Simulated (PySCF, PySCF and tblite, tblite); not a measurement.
# C6H9NS: a path driven as rotation about a bond, and NMR exchange

How fast is rotation about a bond in C6H9NS (`C=CC(=S)N(C)C=C`), and when do the exchanging lines merge?

Programs: PySCF 2.14.0 with density-fitted response routines of our own, and tblite 0.8.0. All values are computed, except where a source is named. Atoms count from 0 throughout.

### 1 The starting structure

17 atoms, charge 0, multiplicity 1; geometry from: force field or distance geometry start.

Bonds of the start (Å): C0–C1 1.35, C0–H8 1.09, C0–H9 1.08, C1–C2 1.51, C1–H10 1.08, C2–N4 1.43, C2–S3 1.68, C5–H11 1.10, C5–H12 1.09, C5–H13 1.09, C6–C7 1.33, C6–H14 1.08, C7–H15 1.08, C7–H16 1.09, N4–C5 1.47, N4–C6 1.41.

### 2 GFN2-xTB relaxation, start minimum

Job settings and geometry (Å):

```
{"job": {"xc": "GFN2-xTB", "basis": "xTB", "kind": "relax"}, "charge": 0, "multiplicity": 1}
C      2.941000    -0.153200    -0.943100
C      1.894200     0.249400    -0.196500
C      0.884800    -0.698500     0.397600
S      1.325800    -2.173300     1.065600
N     -0.459800    -0.207700     0.356500
C     -1.494100    -0.792400     1.222400
C     -0.867900     0.730800    -0.612800
C     -2.095500     1.229100    -0.758800
H      3.102600    -1.194400    -1.202100
H      3.640300     0.573200    -1.319200
H      1.764700     1.294800     0.048800
H     -1.062100    -1.335500     2.072100
H     -2.112700    -1.476100     0.647600
H     -2.102300     0.001200     1.655000
H     -0.119000     1.067000    -1.319200
H     -2.303800     1.935700    -1.548300
H     -2.943300     0.961900    -0.134200
```

On the command line:

```sh
$ OMP_NUM_THREADS=1 python ens_run.py task.json out
```

This one command runs the whole study; its stages follow in the order run.

The program printed:

```text
step      E/eV     max force
  0    -640.42539    1.629
  1    -640.54074    1.194
  2    -640.60386    1.155
  3    -640.63980    0.556
  4    -640.66200    0.310
  5    -640.67359    0.347
  6    -640.68640    0.241
  7    -640.69206    0.179
  8    -640.69510    0.113
  9    -640.69723    0.116
 10    -640.69985    0.136
 11    -640.70258    0.152
 12    -640.70492    0.107
 13    -640.70656    0.093
 14    -640.70783    0.083
 15    -640.70913    0.095
 16    -640.71024    0.079
 17    -640.71107    0.068
 18    -640.71184    0.088
 19    -640.71277    0.085
 20    -640.71394    0.092
 21    -640.71525    0.090
 22    -640.71649    0.085
 23    -640.71756    0.092
 24    -640.71858    0.091
 25    -640.71956    0.095
 26    -640.72044    0.079
 27    -640.72126    0.072
 28    -640.72212    0.078
 29    -640.72303    0.084
 30    -640.72387    0.075
 31    -640.72461    0.072
 32    -640.72542    0.078
 33    -640.72652    0.090
 34    -640.72781    0.100
 35    -640.72891    0.074
 36    -640.72965    0.067
 37    -640.73023    0.069
 38    -640.73088    0.065
 39    -640.73155    0.068
 40    -640.73199    0.045
 41    -640.73217    0.033
 42    -640.73230    0.026
 43    -640.73244    0.034
 44    -640.73260    0.034
 45    -640.73274    0.026
 46    -640.73285    0.025
 47    -640.73293    0.023
 48    -640.73301    0.019
 49    -640.73308    0.020
 50    -640.73313    0.025
 51    -640.73319    0.027
 52    -640.73326    0.023
 53    -640.73334    0.018
 54    -640.73341    0.018
 55    -640.73348    0.016
 56    -640.73356    0.022
 57    -640.73364    0.023
 58    -640.73372    0.019
 59    -640.73379    0.018
 60    -640.73384    0.016
 61    -640.73389    0.016
 62    -640.73394    0.016
 63    -640.73399    0.019
 64    -640.73405    0.020
 65    -640.73412    0.020
 66    -640.73419    0.024
 67    -640.73427    0.024
 68    -640.73436    0.023
 69    -640.73447    0.031
 70    -640.73461    0.034
 71    -640.73475    0.027
 72    -640.73491    0.031
 73    -640.73510    0.035
 74    -640.73534    0.037
 75    -640.73563    0.043
 76    -640.73581    0.056
 77    -640.73604    0.033
 78    -640.73615    0.026
 79    -640.73628    0.024
 80    -640.73637    0.021
 81    -640.73644    0.018
 82    -640.73648    0.019
 83    -640.73651    0.014
 84    -640.73653    0.013
 85    -640.73655    0.013
 86    -640.73657    0.013
 87    -640.73659    0.011
 88    -640.73661    0.011
 89    -640.73662    0.006
 90    -640.73663    0.007
 91    -640.73664    0.005
 92    -640.73665    0.005
 93    -640.73665    0.005
 94    -640.73666    0.005
 95    -640.73667    0.006
 96    -640.73667    0.006
 97    -640.73668    0.006
 98    -640.73668    0.005
 99    -640.73669    0.006
100    -640.73669    0.007
101    -640.73670    0.010
102    -640.73671    0.009
103    -640.73672    0.008
104    -640.73673    0.009
105    -640.73674    0.008
106    -640.73675    0.007
107    -640.73676    0.005
108    -640.73676    0.005
109    -640.73677    0.004
110    -640.73677    0.003
```

Hardware: 1 thread of Arm Neoverse V2, shared host.

Gain 0.311 eV; displacement 0.23 Å root mean square.

### 3 Relaxed scan, rotation

Job settings and geometry (Å):

```
{"job": {"xc": "GFN2-xTB", "basis": "xTB", "coordinate": [["t", [7, 6, 4, 2], 0.25], ["t", [7, 6, 4, 5], 0.25], ["t", [14, 6, 4, 2], 0.25], ["t", [14, 6, 4, 5], 0.25]], "kind": "drive"}, "charge": 0, "multiplicity": 1}
C      2.952634    -0.214979    -0.836752
C      1.846853     0.271537    -0.288970
C      0.843789    -0.565589     0.368907
S      1.349034    -1.881578     1.232618
N     -0.460548    -0.197051     0.298270
C     -1.453479    -0.838487     1.129992
C     -0.901863     0.741918    -0.620549
C     -2.131132     1.243173    -0.684370
H      3.136022    -1.276045    -0.866454
H      3.701243     0.425103    -1.269378
H      1.673014     1.340260    -0.259701
H     -0.975441    -1.637217     1.693748
H     -2.246368    -1.258518     0.510272
H     -1.882398    -0.115104     1.825531
H     -0.161379     1.036345    -1.349466
H     -2.379715     1.950605    -1.453620
H     -2.917265     0.987658     0.001314
```

The program printed:

```text
point  coordinate     E/eV
  0    -66.200     -640.71797
  1    -51.300     -640.68351
  2    -36.500     -640.62259
  3    -21.300     -640.56962
  4     -6.100     -640.53314
  5      9.300     -640.53643
  6     24.600     -640.59198
  7     39.500     -640.65035
  8     54.300     -640.69316
  9     68.800     -640.68620
 10     83.500     -640.63854
 11     98.500     -640.57000
```

Hardware: 1 thread of Arm Neoverse V2, shared host.

The highest point is number 4, 4.3 kcal/mol above the first.

### 4 Nudged elastic band, leg 1

The job, as its differences from that of step 3:

```diff
@@ -1,2 +1,2 @@
-{"job": {"xc": "GFN2-xTB", "basis": "xTB", "coordinate": [["t", [7, 6, 4, 2], 0.25], ["t", [7, 6, 4, 5], 0.25], ["t", [14, 6, 4, 2], 0.25], ["t", [14, 6, 4, 5], 0.25]], "kind": "drive"}, "charge": 0, "multiplicity": 1}
+{"job": {"xc": "GFN2-xTB", "basis": "xTB", "kind": "neb"}, "charge": 0, "multiplicity": 1}
 C      2.952634    -0.214979    -0.836752
```

The program printed:

```text
image   E - E0 / eV
  0       0.0000
  1       0.0423
  2       0.1007
  3       0.1817
  4       0.1952
  5       0.0984
  6       0.0395
```

The highest point is number 4, 4.5 kcal/mol above the first.

### 5 Saddle search, leg 1

Job settings and geometry (Å):

```
{"job": {"xc": "GFN2-xTB", "basis": "xTB", "kind": "saddle"}, "charge": 0, "multiplicity": 1}
C      2.917659     0.153431    -0.448276
C      1.595590     0.279470    -0.457069
C      0.721838    -0.489916     0.417524
S      1.326881    -1.473373     1.603716
N     -0.609502    -0.413612     0.224829
C     -1.490092    -1.253419     1.005610
C     -1.241238     0.402251    -0.743617
C     -1.460478     1.692964    -0.574871
H      3.398030    -0.537071     0.225121
H      3.548426     0.725849    -1.105091
H      1.108794     0.959627    -1.143666
H     -1.189007    -2.299934     0.916778
H     -2.511541    -1.126565     0.654356
H     -1.429163    -0.978239     2.061258
H     -1.581716    -0.125674    -1.629447
H     -1.977198     2.275188    -1.316858
H     -1.127283     2.209024     0.309704
```

The program printed:

```text
step      E/eV     max force
  0    -640.54153   0.0552
  1    -640.53770   0.0647
  2    -640.53254   0.1765
  3    -640.53644   0.0296
  4    -640.53481   0.0462
  5    -640.53360   0.0602
  6    -640.53351   0.0237
  7    -640.53351   0.0036
lowest wavenumbers (cm-1): -125.2 51.3 67.7 101.9 173.5 197.1
```

Point group C1; 1 imaginary mode, 125i cm⁻¹, carried by C7, H16, H14, C6. Steps downhill from it reached both ends.

### 6 Saddle search, other pyramid

Job settings and geometry (Å):

```
{"job": {"xc": "GFN2-xTB", "basis": "xTB", "kind": "saddle"}, "charge": 0, "multiplicity": 1}
C     -3.553687    -1.861842     1.745033
C     -2.752936    -1.116260     0.992510
C     -1.300051    -1.201226     1.043081
S     -0.517124    -2.192038     2.112332
N     -0.593641    -0.433179     0.191771
C      0.850645    -0.457761     0.233528
C     -1.185681     0.421182    -0.773217
C     -1.536240     1.664940    -0.505963
H     -3.146321    -2.581103     2.436165
H     -4.624665    -1.775674     1.693519
H     -3.161562    -0.396137     0.294681
H      1.196070    -0.250756     1.249188
H      1.241475     0.290382    -0.452153
H      1.221958    -1.446283    -0.047970
H     -1.368524    -0.032848    -1.742953
H     -2.011114     2.285826    -1.244611
H     -1.353219     2.105292     0.459728
```

The program printed:

```text
step      E/eV     max force
  0    -640.52229   0.2678
  1    -640.53029   0.1318
  2    -640.53129   0.2073
  3    -640.53151   0.2261
  4    -640.53297   0.0446
  5    -640.53323   0.0320
  6    -640.53258   0.1415
  7    -640.53331   0.0340
  8    -640.53342   0.0044
  9    -640.53340   0.0512
 10    -640.53348   0.0136
 11    -640.53351   0.0055
 12    -640.53351   0.0046
 13    -640.53351   0.0000
lowest wavenumbers (cm-1): -124.1 51.3 67.0 101.3 173.5 197.2
```

Hardware: 1 thread of Arm Neoverse V2, shared host.

Point group C1; 1 imaginary mode, 124i cm⁻¹, carried by C7, H16, H14, C6. It was not shown to link both ends.

### 7 Shieldings, start: PBE0/pcSseg-1 in chloroform

Job settings and geometry (Å):

```
{"job": {"kind": "nmr", "xc": "PBE0", "basis": "pcSseg-1", "solvent": "chloroform", "pop": false}, "charge": 0, "multiplicity": 1}
C      2.952634    -0.214979    -0.836752
C      1.846853     0.271537    -0.288970
C      0.843789    -0.565589     0.368907
S      1.349034    -1.881578     1.232618
N     -0.460548    -0.197051     0.298270
C     -1.453479    -0.838487     1.129992
C     -0.901863     0.741918    -0.620549
C     -2.131132     1.243173    -0.684370
H      3.136022    -1.276045    -0.866454
H      3.701243     0.425103    -1.269378
H      1.673014     1.340260    -0.259701
H     -0.975441    -1.637217     1.693748
H     -2.246368    -1.258518     0.510272
H     -1.882398    -0.115104     1.825531
H     -0.161379     1.036345    -1.349466
H     -2.379715     1.950605    -1.453620
H     -2.917265     0.987658     0.001314
```

The program printed:

```text
coarse grid: 14784 points
cycle   1  E = -686.2917136677  dE =  1.197e+00  |g| = 5.047e-01  |ddm| = 3.837e+00
cycle   2  E = -686.1765690931  dE =  1.151e-01  |g| = 8.669e-01  |ddm| = 1.321e+00
cycle   3  E = -686.3576867901  dE = -1.811e-01  |g| = 1.276e-01  |ddm| = 8.811e-01
cycle   4  E = -686.3617632095  dE = -4.076e-03  |g| = 3.593e-02  |ddm| = 1.681e-01
cycle   5  E = -686.3620739866  dE = -3.108e-04  |g| = 1.168e-02  |ddm| = 4.569e-02
cycle   6  E = -686.3621080682  dE = -3.408e-05  |g| = 2.847e-03  |ddm| = 1.251e-02
cycle   7  E = -686.3621098448  dE = -1.777e-06  |g| = 8.712e-04  |ddm| = 2.927e-03
final grid: 138336 points
cycle   8  E = -686.4118239886  dE = -4.336e-05  |g| = 1.020e-02  |ddm| = 4.044e-02
cycle   9  E = -686.4117896189  dE =  3.437e-05  |g| = 1.502e-02  |ddm| = 2.721e-02
cycle  10  E = -686.4118510859  dE = -6.147e-05  |g| = 2.602e-03  |ddm| = 1.829e-02
cycle  11  E = -686.4118526259  dE = -1.540e-06  |g| = 3.934e-04  |ddm| = 2.282e-03
cycle  12  E = -686.4118526607  dE = -3.481e-08  |g| = 1.757e-04  |ddm| = 5.523e-04
cycle  13  E = -686.4118526679  dE = -7.202e-09  |g| = 4.853e-05  |ddm| = 1.666e-04
cycle  14  E = -686.4118526685  dE = -5.841e-10  |g| = 1.676e-05  |ddm| = 6.215e-05
converged SCF energy = -686.4118526685

GIAO shielding tensors (ppm)
atom      isotropic    diamagn.    paramagn.     s11        s22        s33       span
  0 C       45.038     252.764    -207.726    -68.448     36.227    167.334    235.783
  1 C       43.940     257.131    -213.190    -69.548     51.986    149.383    218.932
  2 C      -20.282     253.745    -274.028   -157.131    -10.549    106.833    263.964
  3 S      133.897    1058.629    -924.733   -432.804    167.565    666.929   1099.732
  4 N       71.264     333.189    -261.925    -52.126     88.773    177.146    229.273
  5 C      149.266     246.207     -96.941    128.128    141.646    178.023     49.895
  6 C       45.295     255.631    -210.335    -61.855     63.458    134.283    196.139
  7 C       84.547     255.511    -170.964     -1.592     83.351    171.883    173.474
  8 H       24.733      31.129      -6.396     19.961     24.480     29.759      9.798
  9 H       25.499      28.110      -2.611     22.808     25.461     28.229      5.421
 10 H       24.706      32.293      -7.588     21.282     23.901     28.934      7.652
 11 H       25.479      30.063      -4.584     18.079     27.382     30.977     12.898
 12 H       28.866      30.089      -1.223     25.295     26.749     34.554      9.259
 13 H       28.637      30.050      -1.413     24.284     26.553     35.074     10.790
 14 H       24.413      33.334      -8.921     20.358     23.123     29.759      9.401
 15 H       26.789      29.368      -2.579     24.699     26.011     29.655      4.956
 16 H       26.921      31.619      -4.698     24.262     24.976     31.525      7.263
```

Wall time 22 s (1 thread of Arm Neoverse V2, shared host); peak memory 1 GiB.

Key values: HOMO -6.25 eV, LUMO -1.96 eV; dipole 4.53 D.

### 8 Shieldings, saddle of leg 1: PBE0/pcSseg-1 in chloroform

Job settings and geometry (Å):

```
{"job": {"kind": "nmr", "xc": "PBE0", "basis": "pcSseg-1", "solvent": "chloroform", "pop": false}, "charge": 0, "multiplicity": 1}
C      2.935598     0.174092    -0.433740
C      1.611514     0.183721    -0.534218
C      0.736386    -0.565063     0.356920
S      1.331900    -1.563453     1.534442
N     -0.593641    -0.433179     0.191771
C     -1.498540    -1.186976     1.029182
C     -1.185681     0.421182    -0.773217
C     -1.536240     1.664940    -0.505963
H      3.424464    -0.399983     0.335931
H      3.560767     0.731262    -1.108868
H      1.119232     0.763683    -1.304815
H     -1.250792    -2.249977     0.980357
H     -2.518875    -1.026695     0.688811
H     -1.403234    -0.871824     2.071241
H     -1.368524    -0.032848    -1.742953
H     -2.011114     2.285826    -1.244611
H     -1.353219     2.105292     0.459728
```

The program printed:

```text
coarse grid: 14784 points
cycle   1  E = -686.2902032511  dE =  1.166e+00  |g| = 4.821e-01  |ddm| = 3.841e+00
cycle   2  E = -686.1890072854  dE =  1.012e-01  |g| = 8.190e-01  |ddm| = 1.322e+00
cycle   3  E = -686.3520032917  dE = -1.630e-01  |g| = 1.323e-01  |ddm| = 8.696e-01
cycle   4  E = -686.3563402802  dE = -4.337e-03  |g| = 3.718e-02  |ddm| = 1.731e-01
cycle   5  E = -686.3566557744  dE = -3.155e-04  |g| = 1.125e-02  |ddm| = 4.094e-02
cycle   6  E = -686.3566842090  dE = -2.843e-05  |g| = 3.210e-03  |ddm| = 1.095e-02
cycle   7  E = -686.3566865573  dE = -2.348e-06  |g| = 7.806e-04  |ddm| = 3.854e-03
final grid: 138336 points
cycle   8  E = -686.4058386154  dE = -3.231e-05  |g| = 9.683e-03  |ddm| = 3.441e-02
cycle   9  E = -686.4058088193  dE =  2.980e-05  |g| = 1.413e-02  |ddm| = 2.599e-02
cycle  10  E = -686.4058624531  dE = -5.363e-05  |g| = 2.806e-03  |ddm| = 1.768e-02
cycle  11  E = -686.4058642825  dE = -1.829e-06  |g| = 3.652e-04  |ddm| = 2.376e-03
cycle  12  E = -686.4058643118  dE = -2.935e-08  |g| = 1.451e-04  |ddm| = 4.762e-04
cycle  13  E = -686.4058643166  dE = -4.745e-09  |g| = 3.837e-05  |ddm| = 1.220e-04
cycle  14  E = -686.4058643169  dE = -3.481e-10  |g| = 1.215e-05  |ddm| = 4.870e-05
converged SCF energy = -686.4058643169

GIAO shielding tensors (ppm)
atom      isotropic    diamagn.    paramagn.     s11        s22        s33       span
  0 C       45.152     252.616    -207.464    -62.538     27.745    170.250    232.788
  1 C       50.518     256.955    -206.436    -62.095     58.836    154.814    216.908
  2 C      -12.668     254.770    -267.437   -137.304    -11.892    111.193    248.497
  3 S      291.143    1059.464    -768.321    -78.797    168.999    783.226    862.023
  4 N       82.865     333.880    -251.015    -45.398    143.876    150.118    195.516
  5 C      140.291     244.525    -104.234    121.247    129.779    169.846     48.599
  6 C       36.786     255.520    -218.733    -81.054     65.488    125.925    206.979
  7 C       56.502     254.617    -198.115    -59.675     65.548    163.632    223.307
  8 H       24.374      31.596      -7.223     21.544     22.082     29.495      7.951
  9 H       25.528      28.428      -2.900     23.846     24.698     28.039      4.193
 10 H       24.593      33.473      -8.880     20.994     22.058     30.728      9.734
 11 H       27.749      29.063      -1.314     22.968     26.827     33.453     10.485
 12 H       28.505      28.952      -0.447     24.040     28.376     33.100      9.059
 13 H       27.792      29.275      -1.484     24.107     25.572     33.695      9.588
 14 H       24.659      31.295      -6.636     23.126     24.327     26.523      3.397
 15 H       25.767      29.165      -3.398     22.914     25.813     28.573      5.659
 16 H       25.970      31.873      -5.903     21.319     25.752     30.841      9.522
```

It took 29 s on 1 thread of Arm Neoverse V2, shared host; peak memory 1 GiB.

In short: HOMO -6.17 eV, LUMO -1.76 eV; dipole 5.90 D.

Orbitals, density, ELF and potential are computed afterwards from the orbital file.

Frontier orbitals at PBE0/pcSseg-1, with the share of their density that lies nearest to each atom:

```
orbital  energy (eV)                                   lies on
   HOMO        -6.17                                   S3 78 %
   LUMO        -1.76  C0, C2 about 22 % each; S3 16 %; N4 12 %
```

ELF in a plane through or near 9 of the atoms.

Values, 10 rows by 14 columns:
```
0.00 0.00 0.00 0.00 0.00 0.00 0.00 0.00 0.00 0.00 0.00 0.00 0.00 0.00
0.00 0.00 0.00 0.00 0.01 0.11 0.24 0.06 0.00 0.00 0.00 0.00 0.00 0.00
0.00 0.00 0.00 0.02 0.55 0.82 0.89 0.30 0.27 0.22 0.00 0.00 0.00 0.00
0.00 0.00 0.01 0.02 0.40 0.76 0.55 0.05 0.83 0.52 0.42 0.02 0.00 0.00
0.00 0.00 0.40 0.97 0.44 0.39 0.52 0.65 0.90 0.86 1.00 0.29 0.00 0.00
0.00 0.00 0.44 0.70 0.48 0.55 0.56 0.62 0.78 0.18 0.02 0.00 0.00 0.00
0.00 0.00 0.99 0.99 0.09 0.98 0.75 0.77 0.85 0.80 0.39 0.00 0.00 0.00
0.00 0.00 0.00 0.01 0.00 0.14 0.01 0.34 0.76 0.98 0.17 0.00 0.00 0.00
0.00 0.00 0.00 0.00 0.00 0.00 0.00 0.02 0.63 0.96 0.03 0.00 0.00 0.00
0.00 0.00 0.00 0.00 0.00 0.00 0.00 0.00 0.00 0.00 0.00 0.00 0.00 0.00
```
The map spans 12.6 Å across and 10.7 Å up, centred on the molecule. Atoms in the plane (x, y in Å): C0 (-3.0, -0.2), C1 (-1.7, -0.3), C2 (-0.7, 0.7), N4 (0.6, 0.4), C5 (1.6, 1.4), C6 (1.1, -0.9), H9 (-3.7, -1.0), H10 (-1.3, -1.3), H12 (2.6, 1.0).

log10 of the density (e/Å³) in the same plane.

Ten even steps from '0' (-4.0) to '9' (1.6):
```
0000000000000000000000000000
0000000001122110000000000000
0000000123333322110000000000
0000001234555443332110000000
0000012345666544444221000000
0000012456777655665432100000
0001233456777656776543200000
0002345555677666797754310000
0013456665679777777764310000
0013467777777788765543200000
0013567977976677765432100000
0014577767776567776432100000
0013566556676567776543100000
0002344434554456676532100000
0000122222333345666532100000
0000000001111234555431000000
0000000000000123444321000000
0000000000000011222110000000
0000000000000000000000000000
0000000000000000000000000000
```
The map spans 12.6 Å across and 10.7 Å up, centred on the molecule. Atoms in the plane (x, y in Å): C0 (-3.0, -0.2), C1 (-1.7, -0.3), C2 (-0.7, 0.7), N4 (0.6, 0.4), C5 (1.6, 1.4), C6 (1.1, -0.9), H9 (-3.7, -1.0), H10 (-1.3, -1.3), H12 (2.6, 1.0).

On the surface of density 0.002 e/bohr³ the electrostatic potential runs from -1.70 V near S3 to 1.43 V near H15.

(Part 1 of 2 ends here.)
